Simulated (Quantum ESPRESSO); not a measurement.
Crystal: ZrGa.

```
Zr Ga
1.0
     0.00000    2.75315    2.75315
     2.75315    0.00000    2.75315
     2.75315    2.75315    0.00000
Zr Ga
1 1
Direct
  0.00000 0.00000 0.00000
  0.25000 0.25000 0.25000
```

The cell was built by a generator and needn't be a form met in nature.

| Quantity | Value |
| --- | --- |
| Program | Quantum ESPRESSO 7.5 |
| Task | relaxation of cell and atoms |
| Functional | PBE |
| Dispersion | rVV10 |
| Potentials or basis | GBRV 1.5 PBE |
| Cutoff | 612 eV |
| Density cutoff | 4898 eV |
| k mesh | 4 × 4 × 4 |
| Occupations | fermi-dirac, width 0.2 eV |
| Spin | no spin polarisation |

At the start: pressure 28.8 GPa; volume 20.87 Å³/atom.

Where does the relaxation end?

Over 5 steps the energy falls by 514.6 meV/atom and the volume is 27.94 Å³/atom (+33.9 %); space group F-43m (No. 216, to 0.05 Å).

Step by step:
```csv
step,energy change (eV),largest force (eV/Å),pressure (GPa),volume (Å³)
1,0.0000,0.0000,28.81,41.74
2,-0.5102,0.0000,17.76,45.23
3,-0.9988,0.0000,3.02,53.17
4,-1.0275,0.0000,0.53,55.36
5,-1.0292,0.0000,0.03,55.87
```

Final structure:
```yaml
crystal:
  lattice:
    - [0.00000, 3.03424, 3.03424]
    - [3.03424, 0.00000, 3.03424]
    - [3.03424, 3.03424, 0.00000]
  atoms:
    - { symbol: Zr, position: [0.00000, 0.00000, 0.00000] }
    - { symbol: Ga, position: [0.25000, 0.25000, 0.25000] }
```

Timing: the Quantum ESPRESSO run behind this (2 atoms in its input) took 78 s on one thread of Intel Xeon 6975P-C (Granite Rapids). The host was shared with other jobs, which can slow a run.
